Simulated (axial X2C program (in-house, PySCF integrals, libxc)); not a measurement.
**CnS⁺: properties at the nuclei**

Wanted for CnS⁺: properties at the nuclei, at the two-component level.

Method: two-component X2C with atomic mean-field terms, Cn dyall-cv3z, S dyall-av3z; program: an in-house X2C program for linear molecules on PySCF integrals.

All values are calculated.

### Step 1. Input

The input, task.json:

```json
{"zs": [112, 16], "q": 1, "bas": ["dyall-cv3z", "dyall-av3z"], "r0": 2.31, "levels": ["PBE0", "HF", "B3LYP", "PBE", "r2SCAN"], "nst": 3}
```

Keys: zs atomic numbers; q charge; bas basis sets; r0 starting distance in Å; levels methods (HF also brings MP2); nst determinants followed.

Started as:

```console
$ python soeom_b.py task.json out
```

Nuclei are Gaussian, cores are contracted, and the Gaunt term is on.

### Step 2. Expectation values, lowest determinant

R = 2.205 Å. State: Ω = 3/2 (excess of +ω over −ω: ω = 3/2).

Output of the PBE0 run:

```text
two-component X2C + atomic mean field  PBE0
basis functions 276  fitting functions 1247  grid points 5081
iter        total energy     max residual
   1     -47656.157108914     5.09e-06
   2     -47656.157108914     7.46e-06
converged
one-electron -64775.13117148  Coulomb 17498.74386438  exact exchange -182.75223562  xc functional -564.63865987  nuclear repulsion 430.06147935  atomic mean-field constant -62.44038568
```

The highest occupied spinor is 60% S p, 20% Cn p, 7% Cn s.

```
 level  Eeff magnitude (GV/cm)  Ws magnitude Cn (kHz)  A∥/gI Cn (MHz)  qzz Cn (a.u.)  A∥/gI S (MHz)  qzz S (a.u.)
  PBE0                     599                   1010            5080           2.43           65.1          1.99
    HF                    2110                   3550           13800         -19.58          -60.1         -0.65
 B3LYP                     452                    763            3910           4.37            104          2.28
   PBE                     400                    676            3890           5.41           81.5          2.12
r2SCAN                     777                   1310            7340          -0.86           38.3          1.32
```

Eeff is the effective electric field on the electron dipole moment in this Ω state and Ws the scalar–pseudoscalar constant (defined with the proton number Z and per Ω); A∥ is the parallel hyperfine constant, which follows by multiplying with the nuclear g factor gI = μI/(I μN); qzz is the electric field gradient, eQq0 = 234.96 MHz × Q/barn × qzz. The operators were transformed with the bare-nucleus X2C matrices.

### Step 3. Expectation values, a higher determinant

R = 2.205 Å. State: Ω = 1/2 (excess of +ω over −ω: ω = 1/2), 0.59 eV above the lowest in the PBE0 search for states (made at or near this distance, with looser thresholds).

Output of the PBE0 run:

```text
two-component X2C + atomic mean field  PBE0
basis functions 276  fitting functions 1247  grid points 5081
iter        total energy     max residual
   1     -47656.135588930     3.52e-06
   2     -47656.135588932     2.96e-06
converged
one-electron -64775.22253877  Coulomb 17498.86912229  exact exchange -182.75654822  xc functional -564.64671791  nuclear repulsion 430.06147935  atomic mean-field constant -62.44038568
```

The highest occupied spinor is 74% S p, 15% Cn d, 5% Cn f.

```
 level  Eeff magnitude (GV/cm)  Ws magnitude Cn (kHz)  A∥/gI Cn (MHz)  qzz Cn (a.u.)  A∥/gI S (MHz)  qzz S (a.u.)
  PBE0                     267                   1330            9620           9.23            957          3.38
    HF                     489                   2450           11800           0.60            979          3.48
 B3LYP                     261                   1300            9360           9.85            943          3.45
   PBE                     240                   1200           10200          11.76            907          3.33
r2SCAN                     181                    895            8690          10.74            879          3.44
```

### Step 4. Expectation values, a higher determinant

R = 2.205 Å. State: Ω = 1/2 (excess of +ω over −ω: 2 × ω = -1/2, ω = 3/2), 1.02 eV above the lowest in the PBE0 search for states (made at or near this distance, with looser thresholds).

Output of the PBE0 run:

```text
two-component X2C + atomic mean field  PBE0
basis functions 276  fitting functions 1247  grid points 5081
iter        total energy     max residual
   1     -47656.119623411     1.24e-05
   2     -47656.119623401     3.12e-05
   3     -47656.119623418     4.04e-06
   4     -47656.119623418     1.63e-06
converged
one-electron -64776.32338467  Coulomb 17500.00104537  exact exchange -182.76305584  xc functional -564.65532196  nuclear repulsion 430.06147935  atomic mean-field constant -62.44038568
```

The highest occupied spinor is 34% S p, 30% Cn p, 14% Cn s.

```
 level  Eeff magnitude (GV/cm)  Ws magnitude Cn (kHz)  A∥/gI Cn (MHz)  qzz Cn (a.u.)  A∥/gI S (MHz)  qzz S (a.u.)
  PBE0                    1380                   6920          -44300         -13.78           -748         -0.96
    HF                    2150                  10800          -51200         -27.93           -602         -1.49
 B3LYP                    1300                   6510          -42200         -12.13           -735         -0.85
   PBE                    1150                   5770          -41100         -10.00           -776         -0.72
r2SCAN                    1260                   6290          -40800         -13.43           -665         -0.84
```

### Step 5. What came out

| quantity | value |
| --- | --- |
| lowest determinant | Ω = 3/2 (excess of +ω over −ω: ω = 3/2) |
| Eeff magnitude (GV/cm), PBE0 | 599 |
| Ws magnitude Cn (kHz), PBE0 | 1010 |
| A∥/gI Cn (MHz), PBE0 | 5080 |
| qzz Cn (a.u.), PBE0 | 2.43 |
| higher determinant | Ω = 1/2 (excess of +ω over −ω: ω = 1/2) |
| Eeff magnitude (GV/cm), PBE0, higher determinant | 267 |
| Ws magnitude Cn (kHz), PBE0, higher determinant | 1330 |
| A∥/gI Cn (MHz), PBE0, higher determinant | 9620 |
| qzz Cn (a.u.), PBE0, higher determinant | 9.23 |
| higher determinant | Ω = 1/2 (excess of +ω over −ω: 2 × ω = -1/2, ω = 3/2) |
| Eeff magnitude (GV/cm), PBE0, higher determinant | 1380 |
| Ws magnitude Cn (kHz), PBE0, higher determinant | 6920 |
| A∥/gI Cn (MHz), PBE0, higher determinant | -44300 |
| qzz Cn (a.u.), PBE0, higher determinant | -13.78 |

In the first state, the effective field runs from 400 to 2110 GV/cm over the mean-field levels, so the levels don't agree on it. The expectation values come from single determinants, which for open shells can mix terms of unlike spin or miss the lowest Ω, so a determinant need not be a state. Eeff is the effective electric field on the electron dipole moment in this Ω state and Ws the scalar–pseudoscalar constant (defined with the proton number Z and per Ω); A∥ is the parallel hyperfine constant, which follows by multiplying with the nuclear g factor gI = μI/(I μN); qzz is the electric field gradient, eQq0 = 234.96 MHz × Q/barn × qzz. The operators were transformed with the bare-nucleus X2C matrices.

Cost: 3 timed runs behind this (inputs of 2 atoms) took 12 to 13 s of wall time each, on one thread of Arm Neoverse N1. The hosts were shared with other jobs.
